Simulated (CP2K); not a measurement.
# Pade/SZV-MOLOPT-SR-GTH (core potential) run of C3H7I (1-iodopropane)

What is the energy change on altering one bond length of C3H7I (1-iodopropane) at Pade/SZV-MOLOPT-SR-GTH (core potential)? 

Program for the calculation: CP2K 2026.2.

2 further runs of the same task are left out: 2 that didn't finish.

## (1) The structure to begin with

The species is C3H7I (11 atoms), meant as a singlet with charge 0. As SMILES, `CCCI`. The coordinates come from a PBE0-D4/def2-TZVP relaxation. This is one conformer, not always the lowest.

Bond lengths: C1–C2 1.517 Å, C2–C3 1.510 Å, C3–I4 2.153 Å, C1–H5 1.092 Å, C1–H6 1.092 Å, C1–H7 1.094 Å, C2–H8 1.094 Å, C2–H9 1.098 Å, C3–H10 1.089 Å, C3–H11 1.087 Å. Some angles: C1–C2–C3 114.5°, C2–C3–I4 113.1°, C1–C2–H8 110.4°, C1–C2–H9 109.5°, C3–C2–H8 109.5°, C3–C2–H9 106.4°, C2–C1–H5 110.9°, C2–C1–H6 111.1°, C2–C1–H7 111.1°, C2–C3–H10 112.4°.

## (2) The energy at Pade/SZV-MOLOPT-SR-GTH (core potential)

calc.inp reads:

```
&FORCE_EVAL
 METHOD QUICKSTEP
 &DFT
  BASIS_SET_FILE_NAME BASIS_MOLOPT
  POTENTIAL_FILE_NAME GTH_POTENTIALS
  &QS
   METHOD GPW
   EPS_DEFAULT 1.0E-10
  &END QS
  &MGRID
   CUTOFF 400
   REL_CUTOFF 50
   NGRIDS 4
  &END MGRID
  &POISSON
   PERIODIC NONE
   POISSON_SOLVER MULTIPOLE
  &END POISSON
  &SCF
   SCF_GUESS ATOMIC
   EPS_SCF 1.0E-06
   MAX_SCF 150
   ADDED_MOS 10
   &DIAGONALIZATION
    ALGORITHM STANDARD
   &END DIAGONALIZATION
   &MIXING
    METHOD DIRECT_P_MIXING
    ALPHA 0.4
   &END MIXING
  &END SCF
  &XC
   &XC_FUNCTIONAL PADE
   &END XC_FUNCTIONAL
  &END XC
  &PRINT
   &MOMENTS
    PERIODIC F
    REFERENCE COM
    MAX_MOMENT 1
   &END MOMENTS
   &MO ON
    ENERGIES T
    OCCUPATION_NUMBERS T
    NDIGITS 6
    &EACH
     QS_SCF 0
    &END EACH
    ADD_LAST NUMERIC
   &END MO
   &HIRSHFELD OFF
   &END HIRSHFELD
  &END PRINT
 &END DFT
 &SUBSYS
  &CELL
   ABC 10.2 11.2 9.9
   PERIODIC NONE
  &END CELL
  &COORD
   UNIT bohr
   C     -0.2365937     2.4556991    -0.2522784
   C      0.4981318    -0.1816027    -1.1005765
   C      0.2520895    -2.1835785     0.9187848
   I     -3.5965268    -2.8309987     2.0677383
   H      0.0702978     3.8263175    -1.7631145
   H     -2.2276092     2.5363904     0.2849707
   H      0.8825021     3.0507739     1.3798780
   H     -0.6011219    -0.7354814    -2.7610788
   H      2.4874465    -0.1887836    -1.6914939
   H      1.2364478    -1.6731635     2.6527975
   H      0.9049898    -4.0243608     0.2798684
  &END COORD
  &TOPOLOGY
   &CENTER_COORDINATES
   &END CENTER_COORDINATES
  &END TOPOLOGY
  &KIND C
   BASIS_SET SZV-MOLOPT-SR-GTH-q4
   POTENTIAL GTH-PADE-q4
  &END KIND
  &KIND I
   BASIS_SET SZV-MOLOPT-SR-GTH-q7
   POTENTIAL GTH-PADE-q7
  &END KIND
  &KIND H
   BASIS_SET SZV-MOLOPT-SR-GTH-q1
   POTENTIAL GTH-PADE-q1
  &END KIND
 &END SUBSYS
&END FORCE_EVAL

&GLOBAL
 PROJECT calc
 RUN_TYPE ENERGY
 PRINT_LEVEL MEDIUM
&END GLOBAL
```

On the command line:

```
OMP_NUM_THREADS=1 cp2k.psmp calc.inp > calc.out
```

Standard output:

```text
CP2K| version string:                                       CP2K version 2026.2
[...]
 GLOBAL| Method name                                                        CP2K
[...]
 GLOBAL| Run type                                                         ENERGY
[...]
 DFT| Spin restricted Kohn-Sham (RKS) calculation                            RKS
 DFT| Multiplicity                                                             1
[...]
 DFT| Charge                                                                   0
[...]
 FUNCTIONAL| PADE:
 QS| Method:                                                                 GPW
[...]
 QS| Density cutoff [a.u.]:                                                200.0
[...]
 QS| Relative density cutoff [a.u.]:                                        25.0
[...]
                             - Atoms:                                         11
[...]
                             - Spherical basis functions:                     23
[...]
 Number of electrons:                                                         26
[...]
     1 P_Mix/Diag. 0.40E+00    0.4     1.34083064       -31.2148452691 -3.12E+01
[...]
    12 DIIS/Diag.  0.25E-06    0.5     0.00000024       -32.6167501695 -1.86E-11
  *** SCF run converged in    12 steps ***
[...]
  Overlap energy of the core charge distribution:               0.00000395535608
  Self energy of the core charge distribution:                -73.37360748436836
  Core Hamiltonian energy:                                     21.34257459645378
  Hartree energy:                                              29.33812239909911
  Exchange-correlation energy:                                 -9.92384363601177
  Total energy:                                               -32.61675016947117
[...]
                     Mulliken Population Analysis
 #  Atom  Element  Kind  Atomic population                           Net charge
       1     C        1          4.348463                             -0.348463
       2     C        1          4.215393                             -0.215393
       3     C        1          4.241353                             -0.241353
       4     I        2          7.119397                             -0.119397
       5     H        3          0.876749                              0.123251
       6     H        3          0.872569                              0.127431
       7     H        3          0.882130                              0.117870
       8     H        3          0.869732                              0.130268
       9     H        3          0.866960                              0.133040
      10     H        3          0.854649                              0.145351
      11     H        3          0.852606                              0.147394
 # Total charge                             26.000000                  0.000000
[...]
  Dipole moment [Debye]
    X=  0.2510157E+01 Y=  0.7165182E+00 Z= -0.9785902E+00  Total=      2.7878170
 ENERGY| Total FORCE_EVAL ( QS ) energy [hartree]            -32.616750169471167
[...]
```

Wall time 6.9 s (1 thread of Arm Neoverse V1, shared host); peak memory 0.77 GiB.

## (3) The distorted shape

molecule.inp reads:

```
&GLOBAL
  PROJECT_NAME molecule
  RUN_TYPE ENERGY
  PRINT_LEVEL MEDIUM
&END GLOBAL

&FORCE_EVAL
  METHOD Quickstep
  &DFT
    BASIS_SET_FILE_NAME BASIS_MOLOPT
    POTENTIAL_FILE_NAME GTH_POTENTIALS
    &QS
      METHOD GPW
      EPS_DEFAULT 1.0E-10
    &END QS
    # real-space grids
    &MGRID
      CUTOFF 400
      REL_CUTOFF 50
      NGRIDS 4
    &END MGRID
    # cluster boundary conditions
    &POISSON
      PERIODIC NONE
      POISSON_SOLVER MULTIPOLE
    &END POISSON
    # SCF settings
    &SCF
      SCF_GUESS ATOMIC
      EPS_SCF 1.0E-06
      MAX_SCF 100
      ADDED_MOS 5
      &DIAGONALIZATION
        ALGORITHM STANDARD
      &END DIAGONALIZATION
      &MIXING
        METHOD PULAY_MIXING
        ALPHA 0.2
        NBUFFER 8
      &END MIXING
    &END SCF
    &XC
      &XC_FUNCTIONAL PADE
      &END XC_FUNCTIONAL
    &END XC
    &PRINT
      &MOMENTS
        PERIODIC F
        REFERENCE COM
        MAX_MOMENT 1
      &END MOMENTS
      &MO ON
        ENERGIES T
        OCCUPATION_NUMBERS T
        NDIGITS 6
        &EACH
          QS_SCF 0
        &END EACH
        ADD_LAST NUMERIC
      &END MO
      &HIRSHFELD OFF
      &END HIRSHFELD
    &END PRINT
  &END DFT
  # structure
  &SUBSYS
    &CELL
      ABC 10.2 11.4 9.9
      PERIODIC NONE
    &END CELL
    &COORD
      C      5.268250     7.198020     4.845150
      C      5.657050     5.802420     4.396250
      C      5.526850     4.743020     5.464850
      I      3.490250     4.400420     6.072850
      H      5.430650     7.923320     4.045650
      H      4.214650     7.240720     5.129450
      H      5.860450     7.512920     5.708850
      H      5.075350     5.509320     3.517550
      H      6.709750     5.798620     4.083550
      H      6.047750     5.013120     6.382450
      H      5.976004     3.476680     5.025316
    &END COORD
    &KIND C
      BASIS_SET SZV-MOLOPT-SR-GTH-q4
      POTENTIAL GTH-PADE-q4
    &END KIND
    &KIND I
      BASIS_SET SZV-MOLOPT-SR-GTH-q7
      POTENTIAL GTH-PADE-q7
    &END KIND
    &KIND H
      BASIS_SET SZV-MOLOPT-SR-GTH-q1
      POTENTIAL GTH-PADE-q1
    &END KIND
  &END SUBSYS
&END FORCE_EVAL
```

On the command line:

```
OMP_NUM_THREADS=1 cp2k.psmp -i molecule.inp > molecule.out 2>&1
```

Standard output (excerpt; [...] marks lines left out):

```text
CP2K| version string:                                       CP2K version 2026.2
[...]
 GLOBAL| Method name                                                        CP2K
[...]
 GLOBAL| Run type                                                         ENERGY
[...]
 DFT| Spin restricted Kohn-Sham (RKS) calculation                            RKS
 DFT| Multiplicity                                                             1
[...]
 DFT| Charge                                                                   0
[...]
 FUNCTIONAL| PADE:
 QS| Method:                                                                 GPW
[...]
 QS| Density cutoff [a.u.]:                                                200.0
[...]
 QS| Relative density cutoff [a.u.]:                                        25.0
[...]
                             - Atoms:                                         11
[...]
                             - Spherical basis functions:                     23
[...]
 Number of electrons:                                                         26
[...]
     1 NoMix/Diag. 0.20E+00    0.4     1.33862181       -31.1487952749 -3.11E+01
[...]
    16 Pulay/Diag. 0.20E+00    0.7     0.00000100       -32.5675872121  1.53E-06
  *** SCF run converged in    16 steps ***
[...]
  Overlap energy of the core charge distribution:               0.00000333052644
  Self energy of the core charge distribution:                -73.37360748436836
  Core Hamiltonian energy:                                     21.23735078946057
  Hartree energy:                                              29.43147833197217
  Exchange-correlation energy:                                 -9.86281217971981
  Total energy:                                               -32.56758721212898
[...]
                     Mulliken Population Analysis
 #  Atom  Element  Kind  Atomic population                           Net charge
       1     C        1          4.349300                             -0.349300
       2     C        1          4.221931                             -0.221931
       3     C        1          4.200817                             -0.200817
       4     I        2          7.126223                             -0.126223
[...]
  Dipole moment [Debye]
    X=  0.2562847E+01 Y=  0.6728382E+00 Z= -0.1028874E+01  Total=      2.8424423
 ENERGY| Total FORCE_EVAL ( QS ) energy [hartree]            -32.567587212128984
[...]
```

Wall time 12 s (1 thread of Arm Neoverse V1, shared host); peak memory 1.4 GiB.

## (4) Outcome

Level: Pade/SZV-MOLOPT-SR-GTH (core potential).

| quantity | value |
| --- | --- |
| first shape: total energy | -32.61675 Eh |
| first shape: dipole moment | 2.79 D |
| first shape: HOMO energy | -5.28 eV |
| first shape: LUMO energy | 0.36 eV |
| first shape: HOMO–LUMO gap | 5.64 eV |
| distorted shape: total energy | -32.56759 Eh |
| distorted shape: dipole moment | 2.84 D |
| distorted shape: HOMO energy | -5.14 eV |
| distorted shape: LUMO energy | 0.50 eV |
| distorted shape: HOMO–LUMO gap | 5.64 eV |
| energy change with the C3–H11 bond stretched from 1.087 to 1.414 Å | 1.338 eV |

What this shows: With the C3–H11 bond stretched from 1.087 to 1.414 Å the energy rises by 1.34 eV (31 kcal/mol). The first shape isn't relaxed at this level, so the change isn't measured from a minimum. The minimal basis adds a large error of its own.
